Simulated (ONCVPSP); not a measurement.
# Hf: generating and testing an ONCV potential

Task: generate the file, and judge it by its errors in other configurations, its logarithmic derivatives, its ghosts and its cutoff.

Program: ONCVPSP 4.0.1. Reference atom: LDA (Perdew-Wang 92), scalar-relativistic, spherical and spin-unpolarised. All values are calculated.

## 1. The atom and the settings

Typed settings, in words:

```
element                 : hafnium (Hf, Z = 72)
type                    : optimised norm-conserving Vanderbilt (ONCV)
frozen core             : [Kr] 4d10 4f14
valence charge          : 12
reference configuration : 5s2 5p6 5d2 6s2
partial waves           : 5s+6s: rc 1.70 bohr, ncon 4, nbas 7, qcut 9.1 1/bohr, 2 projectors; 5p: rc 1.25 bohr, ncon 4, nbas 7, qcut 7.6 1/bohr, 2 projectors, debl 1.4 Ha; 5d: rc 2.35 bohr, ncon 4, nbas 9, qcut 5.4 1/bohr, 1 projector; f scattering state at 0.34 Ha: rc 2.35 bohr, ncon 3, nbas 7, qcut 5.1 1/bohr, 2 projectors, debl 1.8 Ha
local potential         : polynomial inside 1.05 bohr (lpopt 5, dvloc0 2 Ha)
core correction         : Teter function, parameters optimised by the program
```

The outer shells as boxes (Hund's rule for the drawing; the calculation is spin-unpolarised):

```
[Kr] core
4d [↑↓][↑↓][↑↓][↑↓][↑↓]
4f [↑↓][↑↓][↑↓][↑↓][↑↓][↑↓][↑↓]
5s [↑↓]
5p [↑↓][↑↓][↑↓]
5d [↑ ][↑ ][  ][  ][  ]
6s [↑↓]
```

An earlier all-electron run gives the scale for the radii.

All-electron outer shells of the reference configuration (LDA (PZ), scalar-relativistic, ld1.x):

```json
{"shell": "5s", "level (eV)": "-67.17", "outermost node (bohr)": "0.55", "outermost maximum (bohr)": "1.01"}
{"shell": "5p", "level (eV)": "-35.71", "outermost node (bohr)": "0.60", "outermost maximum (bohr)": "1.16"}
{"shell": "4f", "level (eV)": "-17.03", "outermost node (bohr)": "–", "outermost maximum (bohr)": "0.45"}
{"shell": "6s", "level (eV)": "-5.27", "outermost node (bohr)": "1.37", "outermost maximum (bohr)": "2.89"}
{"shell": "5d", "level (eV)": "-2.87", "outermost node (bohr)": "0.67", "outermost maximum (bohr)": "1.71"}
{"shell": "6p", "level (eV)": "-1.47", "outermost node (bohr)": "1.66", "outermost maximum (bohr)": "4.05"}
```

## 2. The generation run

Hf.dat reads:

```
# ATOM AND REFERENCE CONFIGURATION
# atsym  z   nc   nv     iexc    psfile
  Hf 72.00   10    4  -001012      upf
#
#   n    l    f
    1    0    2.00
    2    0    2.00
    2    1    6.00
    3    0    2.00
    3    1    6.00
    3    2   10.00
    4    0    2.00
    4    1    6.00
    4    2   10.00
    4    3   14.00
    5    0    2.00
    5    1    6.00
    5    2    2.00
    6    0    2.00
#
# PSEUDOPOTENTIAL AND OPTIMIZATION
# lmax
    3
#
#   l,   rc,      ep,       ncon, nbas, qcut
    0    1.70    0.00    4    7    9.10
    1    1.25    0.00    4    7    7.60
    2    2.35    0.00    4    9    5.40
    3    2.35    0.34    3    7    5.10
#
# LOCAL POTENTIAL
# lloc, lpopt,  rc(5),   dvloc0
    4    5    1.05    2.00
#
# VANDERBILT-KLEINMAN-BYLANDER PROJECTORs
# l, nproj, debl
    0    2    0.50
    1    2    1.40
    2    1    1.60
    3    2    1.80
#
# MODEL CORE CHARGE
# icmod, fcfact, rcfact
    4    0.75    0.00
#
# LOG DERIVATIVE ANALYSIS
# epsh1, epsh2, depsh
   -4.00    5.00    0.02
#
# OUTPUT GRID
# rlmax, drl
    6.00    0.01
#
# TEST CONFIGURATIONS
# ncnf
    4
# nvcnf
#   n    l    f
    4
    5    0    2.00
    5    1    6.00
    5    2    2.00
    6    0    1.00
#
    4
    5    0    2.00
    5    1    6.00
    5    2    2.00
    6    0    0.00
#
    4
    5    0    2.00
    5    1    6.00
    5    2    1.00
    6    0    0.00
#
    5
    5    0    2.00
    5    1    6.00
    5    2    1.00
    6    0    2.00
    6    1    1.00
#
```

Run with:

```sh
$ oncvpsp.x < Hf.dat > Hf.out
```

What the program wrote to Hf.out (without the consistency checks and plot data):

```text
ONCVPSP  (Optimized Norm-Conservinng Vanderbilt PSeudopotential)
scalar-relativistic version 4.0.1

#   n    l    f        energy (Ha)
    1    0    2.00    -2.3972387E+03
    2    0    2.00    -4.1001500E+02
    2    1    6.00    -3.6015364E+02
    3    0    2.00    -9.3402521E+01
    3    1    6.00    -7.8509237E+01
    3    2   10.00    -6.0851989E+01
    4    0    2.00    -1.8792582E+01
    4    1    6.00    -1.3904277E+01
    4    2   10.00    -7.5874576E+00
    4    3   14.00    -6.2598151E-01
    5    0    2.00    -2.4686265E+00
    5    1    6.00    -1.3125110E+00
    5    2    2.00    -1.0547595E-01
    6    0    2.00    -1.9335534E-01

Reference configufation results
  iterations    33
  all-electron total energy (Ha)   -1.50692003D+04

Begin loop to  construct optimized pseudo wave functions
and semi-local pseudopoentials for all angular momenta

Calculating optimized projector #   1

 for l=   0

    Fraction of norm inside rc  0.922183
    Optimizing pswf for qcut=   9.10 a_B^-1,  ecut=  41.40 Ha
    Residual kinetic energy error=  9.55D-08 Ha

    Energy error per electron        Cutoff
         Ha          eV             Ha
         0.01000     0.27211       19.46
         0.00100     0.02721       25.24
         0.00010     0.00272       29.87
         0.00001     0.00027       33.96

Calculating optimized projector #   2

 for l=   0

    Fraction of norm inside rc  0.048184
    Optimizing pswf for qcut=   9.10 a_B^-1,  ecut=  41.40 Ha
    Residual kinetic energy error=  1.66D-08 Ha

    Energy error per electron        Cutoff
         Ha          eV             Ha
         0.01000     0.27211       14.92
         0.00100     0.02721       21.70
         0.00010     0.00272       27.37
         0.00001     0.00027       32.18

   Wellstate for l =  1  n =  6
     eigenvalue =   0.0875
     asymptotic potential =   0.5875
     half-point radius =  5.4555

Calculating optimized projector #   1

 for l=   1

    Fraction of norm inside rc  0.463538
    Optimizing pswf for qcut=   7.60 a_B^-1,  ecut=  28.87 Ha
    Residual kinetic energy error=  8.28D-04 Ha

    Energy error per electron        Cutoff
         Ha          eV             Ha
         0.01000     0.27211       21.32
         0.00100     0.02721       28.33
         0.00010     0.00272       74.97
         0.00001     0.00027       93.22

Calculating optimized projector #   2

 for l=   1

    Fraction of norm inside rc  0.049531
    Optimizing pswf for qcut=   7.60 a_B^-1,  ecut=  28.87 Ha
    Residual kinetic energy error=  1.56D-04 Ha

    Energy error per electron        Cutoff
         Ha          eV             Ha
         0.01000     0.27211       12.92
         0.00100     0.02721       23.05
         0.00010     0.00272       32.46
         0.00001     0.00027      117.85

Calculating optimized projector #   1

 for l=   2

    Fraction of norm inside rc  0.550340
    Optimizing pswf for qcut=   5.40 a_B^-1,  ecut=  14.57 Ha
    Residual kinetic energy error=  1.08D-05 Ha

    Energy error per electron        Cutoff
         Ha          eV             Ha
         0.01000     0.27211        8.06
         0.00100     0.02721       10.69
         0.00010     0.00272       12.78
         0.00001     0.00027       14.91

   Wellstate for l =  3  n =  5
     eigenvalue =   0.3400
     asymptotic potential =   0.8400
     half-point radius =  7.2116

   Wellstate for l =  3  n =  7
     eigenvalue =   2.1400
     asymptotic potential =   2.6400
     half-point radius =  5.0445

Calculating optimized projector #   1

 for l=   3

    Fraction of norm inside rc  0.030598
    Optimizing pswf for qcut=   5.10 a_B^-1,  ecut=  12.98 Ha
    Residual kinetic energy error=  1.14D-05 Ha

    Energy error per electron        Cutoff
         Ha          eV             Ha
         0.01000     0.27211        2.19
         0.00100     0.02721        6.63
         0.00010     0.00272       10.35
         0.00001     0.00027       14.18

Calculating optimized projector #   2

 for l=   3

    Fraction of norm inside rc  0.202662
    Optimizing pswf for qcut=   5.10 a_B^-1,  ecut=  12.98 Ha
    Residual kinetic energy error=  1.49D-02 Ha

    Energy error per electron        Cutoff
         Ha          eV             Ha
         0.01000     0.27211       14.42
         0.00100     0.02721       50.39
         0.00010     0.00272       87.77

Construct Vanderbilt / Kleinmman-Bylander projectors

B matrix Hermiticity error, ll=   0
   1   2    2.6345E-04

  Orthonormal projector coefficients  1.4975E+01  1.4659E+00

B matrix Hermiticity error, ll=   1
   1   2    1.4766E-04

  Orthonormal projector coefficients  1.2241E+01  2.3056E+00

B matrix Hermiticity error, ll=   3
   1   2   -3.7483E-05

  Orthonormal projector coefficients  7.2603E+00  7.5073E-01

Model core correction analysis
  based on d2Exc/dn_idn_j

d2excae - all-electron derivatives

   -2.479124D-02   -2.200522D-02   -8.531348D-03   -1.872998D-03
   -2.200520D-02   -2.236107D-02   -1.188134D-02   -3.375165D-03
   -8.531351D-03   -1.188127D-02   -1.655318D-02   -1.491457D-02
   -1.872970D-03   -3.374955D-03   -1.491173D-02   -2.262425D-02

d2excps - pseudofunction derivatives with no core correction

   -4.590033D-02   -3.572319D-02   -1.169877D-02   -3.454213D-03
   -3.572440D-02   -3.260159D-02   -1.485000D-02   -4.378394D-03
   -1.169918D-02   -1.485013D-02   -1.814057D-02   -1.545411D-02
   -3.454487D-03   -4.378230D-03   -1.545124D-02   -2.306705D-02

rms 2nd derivative error    7.805719E-03

rmatch, rhocmatch    1.0149    8.1155

Coarse scan for minimum error
  matrix elements: rms 2nd-derivative errors (mHa)
  column index : amplitude prefactor to rhocmatch
  row index : scale prefactor to rmatch

         1.500  2.000  2.500  3.000  3.500  4.000  4.500  5.000  5.500  6.000

  1.0    6.556  6.278  6.031  5.809  5.606  5.419  5.245  5.083  4.931  4.788
  1.1    6.118  5.742  5.411  5.113  4.842  4.593  4.363  4.149  3.950  3.762
  1.2    5.624  5.141  4.717  4.338  3.995  3.682  3.394  3.127  2.879  2.648
  1.3    5.087  4.492  3.972  3.510  3.096  2.719  2.375  2.059  1.767  1.496
  1.4    4.521  3.813  3.200  2.660  2.179  1.746  1.354  0.999  0.679  0.405
  1.5    3.943  3.129  2.432  1.826  1.295  0.831  0.455  0.316  0.529  0.825
  1.6    3.371  2.465  1.707  1.074  0.596  0.481  0.765  1.133  1.492  1.830
  1.7    2.826  1.860  1.106  0.663  0.776  1.180  1.614  2.025  2.404  2.753
  1.8    2.333  1.377  0.852  0.993  1.458  1.953  2.416  2.839  3.224  3.575
  1.9    1.927  1.137  1.116  1.596  2.150  2.672  3.144  3.570  3.954  4.302

Nelder-Mead iteration
 converged in  18 steps
amplitude prefactor, scale prefactor
    6.5054    1.4049

Optimized Teter model core charge

d2excps - pseudofunction derivatives with core correction

   -2.500183D-02   -2.181440D-02   -8.445213D-03   -2.057263D-03
   -2.181436D-02   -2.212077D-02   -1.194433D-02   -3.563431D-03
   -8.445152D-03   -1.194417D-02   -1.705968D-02   -1.527014D-02
   -2.057227D-03   -3.563201D-03   -1.526727D-02   -2.294197D-02

rms 2nd derivative error    2.432581E-04

Pseudoatom total energy  -49.821966

Diagnostic tests using Vanderbilt-Kleinman-Bylander pseudopotentials
  1 or more projectors used as specified by nproj input data

   l    rcore       rmatch      e in        delta e   norm test  slope test

   0   1.7078413   1.7596950  -2.4686265  -0.0000004   1.0001830   1.0001790
   0   1.7078413   1.7596950  -0.1933553   0.0000035   1.0000429   1.0000393

   1   1.2512742   1.2892656  -1.3125110  -0.0000144   1.0001399   1.0001938
   1   1.2512742   1.2892656   0.0874890   0.0000122   1.0003863   1.0003863

   2   2.3590571   2.4306832  -0.1054760   0.0000001   1.0000006   1.0000024

   3   2.3590571   2.4306832   0.3400000  -0.0001467   0.9997665   0.9997665
   3   2.3590571   2.4306832   2.1400000   0.0003963   1.0005157   1.0005157

 Testing for bound ghosts
   n   l    E NL Schr. Eq   E Basis Diag.   E Cutoff

   1   0       -2.468627       -2.468623     65.16
   2   0       -0.193352       -0.127405     65.16

   2   1       -1.312525       -1.309865    141.34

   3   2       -0.105476       -0.102373     61.83

 Testing for highly-localized positive-energy ghosts
       l    <radius>/rc     E Basis Diag.   E Cutoff

       0        0.176273        1.862961     65.16  WARNING - GHOST(+)

       1        0.959590        8.764059    141.34  WARNING - GHOST(+)

Test configuration 0

   n   l     f        eae           eps        diff
   1   0  2.0000-2397.23871412
   2   0  2.0000 -410.01499854
   2   1  6.0000 -360.15364332
   3   0  2.0000  -93.40252143
   3   1  6.0000  -78.50923698
   3   2 10.0000  -60.85198854
   4   0  2.0000  -18.79258160
   4   1  6.0000  -13.90427688
   4   2 10.0000   -7.58745763
   4   3 14.0000   -0.62598151
   5   0  2.0000   -2.46862654   -2.46862691   -3.70D-07
   5   1  6.0000   -1.31251104   -1.31252541   -1.44D-05
   5   2  2.0000   -0.10547595   -0.10547587    7.91D-08
   6   0  2.0000   -0.19335534   -0.19335179    3.55D-06

    Total energies and differences
      AE_ref= -1.50692003D+04  AE_tst= -1.50692003D+04  dif=  0.00D+00
      PS_ref= -4.98219656D+01  PS_tst= -4.98219656D+01  dif=  4.26D-14
      PSP excitation error= -4.26D-14

Test configuration 1

   n   l     f        eae           eps        diff
   1   0  2.0000-2397.49894678
   2   0  2.0000 -410.27367216
   2   1  6.0000 -360.41238889
   3   0  2.0000  -93.66109344
   3   1  6.0000  -78.76781278
   3   2 10.0000  -61.11048953
   4   0  2.0000  -19.05122251
   4   1  6.0000  -14.16291544
   4   2 10.0000   -7.84603645
   4   3 14.0000   -0.88443182
   5   0  2.0000   -2.72694680   -2.72782572   -8.79D-04
   5   1  6.0000   -1.57080009   -1.57126453   -4.64D-04
   5   2  2.0000   -0.34843215   -0.34839504    3.71D-05
   6   0  1.0000   -0.41357886   -0.41345195    1.27D-04

    Total energies and differences
      AE_ref= -1.50692003D+04  AE_tst= -1.50688993D+04  dif=  3.01D-01
      PS_ref= -4.98219656D+01  PS_tst= -4.95209127D+01  dif=  3.01D-01
      PSP excitation error= -4.97D-05

Test configuration 2

   n   l     f        eae           eps        diff
   1   0  2.0000-2397.80308824
   2   0  2.0000 -410.57562297
   2   1  6.0000 -360.71445495
   3   0  2.0000  -93.96246474
   3   1  6.0000  -79.06919399
   3   2 10.0000  -61.41182930
   4   0  2.0000  -19.35275809
   4   1  6.0000  -14.46448784
   4   2 10.0000   -8.14757708
   4   3 14.0000   -1.18567595
   5   0  2.0000   -3.02779201   -3.03055357   -2.76D-03
   5   1  6.0000   -1.87036714   -1.87190333   -1.54D-03
   5   2  2.0000   -0.62529292   -0.62519842    9.45D-05

    Total energies and differences
      AE_ref= -1.50692003D+04  AE_tst= -1.50683666D+04  dif=  8.34D-01
      PS_ref= -4.98219656D+01  PS_tst= -4.89883463D+01  dif=  8.34D-01
      PSP excitation error=  7.01D-05

Test configuration 3

psatom: WARNING lschvkbb convergence error n,l,iter=   3   2   4
ea(ii),et,emin,emax -1.147536E-01 -1.262290E-01 -1.262290E-01 -1.262290E-01
run_config: WARNING for fully non-local PS atom, stg. 1
 WARNING no output for configuration 4

Test configuration 4

   n   l     f        eae           eps        diff
   1   0  2.0000-2397.36378418
   2   0  2.0000 -410.14292607
   2   1  6.0000 -360.28144639
   3   0  2.0000  -93.52893946
   3   1  6.0000  -78.63565967
   3   2 10.0000  -60.97880635
   4   0  2.0000  -18.91950566
   4   1  6.0000  -14.03142117
   4   2 10.0000   -7.71498687
   4   3 14.0000   -0.75336844
   5   0  2.0000   -2.59610079   -2.59866069   -2.56D-03
   5   1  6.0000   -1.43429760   -1.43642899   -2.13D-03
   5   2  1.0000   -0.19133194   -0.19189701   -5.65D-04
   6   0  2.0000   -0.24719337   -0.24725913   -6.58D-05
   6   1  1.0000   -0.08699948   -0.08703538   -3.59D-05

    Total energies and differences
      AE_ref= -1.50692003D+04  AE_tst= -1.50691235D+04  dif=  7.68D-02
      PS_ref= -4.98219656D+01  PS_tst= -4.97450699D+01  dif=  7.69D-02
      PSP excitation error= -1.29D-04
```

Run time: 6.1 s. Hardware: 1 thread of AMD EPYC 9R45, shared host.

Partial waves on a coarse radial grid (AE all-electron, PS pseudo):

```csv
r (bohr),5d AE,5d PS
0.118,0.1780,0.0014
0.235,-0.0395,0.0107
0.353,-0.2510,0.0344
0.470,-0.2467,0.0757
0.588,-0.1135,0.1356
0.705,0.0565,0.2101
0.822,0.2182,0.2944
0.940,0.3551,0.3820
1.058,0.4617,0.4648
1.175,0.5396,0.5361
1.292,0.5941,0.5927
1.410,0.6297,0.6332
1.528,0.6501,0.6574
1.645,0.6588,0.6672
1.763,0.6586,0.6657
1.880,0.6519,0.6563
1.998,0.6402,0.6421
2.115,0.6251,0.6256
2.232,0.6077,0.6077
2.350,0.5884,0.5884
2.468,0.5680,0.5680
2.585,0.5473,0.5473
2.702,0.5263,0.5263
2.820,0.5051,0.5051
2.938,0.4841,0.4841
3.055,0.4635,0.4635
```

Densities times 4π (e/bohr³); a dash where the program caps the true core:

```csv
r (bohr),pseudo valence,true core,model core
0.118,0.09206,–,51.66
0.353,1.345,–,43.45
0.588,4.926,–,30.56
0.822,8.132,28.62,17.79
1.058,7.635,6.274,8.298
1.292,4.828,1.776,3.017
1.528,2.566,0.5884,0.7758
1.763,1.333,0.2168,0.1188
1.998,0.7315,0.08539,0.005293
2.232,0.4433,0.03546,0.000534
2.468,0.2942,0.0152,0.0009147
2.702,0.2095,0.00678,0.0001171
2.938,0.1545,0.003087,1.62e-05
```

## 3. Transferability, from the output's test configurations

1 test gave no usable energy difference (5s2 5p6 5d1 6s0).

The tests as a table, with energies relative to 5s2 5p6 5d2 6s2.

| valence configuration | charge | ΔE all-electron (eV) | error AE − PS (meV) |
| --- | --- | --- | --- |
| 5s2 5p6 5d2 6s1 | +1 | 8.191 | -1.4 |
| 5s2 5p6 5d2 6s0 | +2 | 22.686 | +1.9 |
| 5s2 5p6 5d1 6s2 6p1 | 0 | 2.089 | -3.5 |

## 4. Does it scatter like the atom?

Taken from the files of the generation run. The phase is arctan(r·R′/R) of the radial function R, unwrapped, with energies in Ha. A pole is an energy at which the radial function vanishes at the test radius. The pseudo phase is shifted by a multiple of π to meet the all-electron one at the reference energy. Levels narrower than the energy grid can be missing from the poles. The last column is the largest difference on the grid between −0.5 and +0.5 Ha.

| channel | radius (bohr) | reference (Ha) | poles AE | poles PS | window around the reference with phases within 0.05 rad (Ha) | largest difference near zero (rad) |
| --- | --- | --- | --- | --- | --- | --- |
| s | 1.73 | -0.19 | -1.91 | -1.91, 1.86 | below 1.8 | 0.000 |
| p | 1.27 | -1.31 | 3.36 | 3.33 | the whole range | 0.000 |
| d | 2.39 | -0.11 | 0.50, 4.66 | 0.50, 4.38 | below 1.9 | 0.000 |
| f | 2.39 | 0.34 | -0.61, 2.47 | 2.46 | -0.5 to 3.1 | 0.029 |

Phases (rad) along the scan:

```csv
E (Ha),f AE,f PS,s AE,s PS
-3.98,1.407,-1.727,1.077,1.077
-3.50,1.396,-1.737,0.806,0.806
-3.02,1.383,-1.750,-0.242,-0.242
-2.54,1.365,-1.765,-1.256,-1.256
-2.06,1.342,-1.786,-1.525,-1.525
-1.58,1.310,-1.813,-1.646,-1.646
-1.10,1.258,-1.853,-1.729,-1.729
-0.62,-1.482,-1.918,-1.805,-1.805
-0.14,-2.032,-2.041,-1.893,-1.893
0.34,-2.358,-2.359,-2.017,-2.017
0.82,-3.399,-3.414,-2.224,-2.225
1.30,-4.274,-4.282,-2.637,-2.640
1.78,-4.544,-4.545,-3.353,-3.404
2.26,-4.671,-4.671,-3.942,-7.075
2.74,-4.764,-4.773,-4.236,-7.374
3.22,-4.872,-4.941,-4.388,-7.528
3.70,-5.094,-6.301,-4.479,-7.620
4.18,-6.269,-7.606,-4.540,-7.682
4.66,-7.450,-7.754,-4.585,-7.726
```

## 5. Convergence and ghost test

Read off the output, the cutoffs (Ha) at which the residual kinetic energy of the hardest occupied pseudo-wave falls to 1 and 0.1 mHa per electron: 28 Ha and 75 Ha.

The program's own ghost test: no bound ghost flagged; GHOST(+) flagged for s at 50.7 eV, p at 238.5 eV.

Cutoff (Ha) at which the first wave of each channel reaches a given error (Ha per electron):

```csv
error,s,p,d,f
1.0e-02,19.5,21.3,8.1,2.2
3.2e-03,22.4,24.9,9.4,4.2
1.0e-03,25.2,28.3,10.7,6.6
3.2e-04,27.7,43.4,11.7,8.6
1.0e-04,29.9,75.0,12.8,10.3
3.2e-05,32.2,86.0,13.8,11.7
1.0e-05,34.0,93.2,14.9,14.2
```

## 6. Summary of results

| quantity | value |
| --- | --- |
| cutoffs for 1 and 0.1 mHa per electron, occupied waves | 28 Ha and 75 Ha |
| bound ghosts | none found |
| GHOST(+) flags | s at 51 eV, p at 238 eV |
| largest test error (AE − PS) | -3.5 meV, for 5s2 5p6 5d1 6s2 6p1 (1 test unsolved) |
| largest phase difference near zero energy, channels read | 0.029 rad |
| rms error of d²Exc/dn², without and with the model core | 7.81 and 0.24 mHa |

The worst unpolarised test, 5s2 5p6 5d1 6s2 6p1, is off by 3.5 meV on 2.1 eV; by total energies transferability rates as very good where solved. Of the tests 1 gave no usable energy difference, which is a warning in itself. The potential is of middling hardness: the looser tolerance needs 28 Ha. The tighter tolerance needs 75 Ha, and converged work needs a cutoff nearer that. The program's ghost test flags no bound state. The program also flags highly localised states, GHOST(+) (s, p). Note that the frozen 4f shell (-17 eV) lies no deeper than the valence 5s shell (-67 eV).
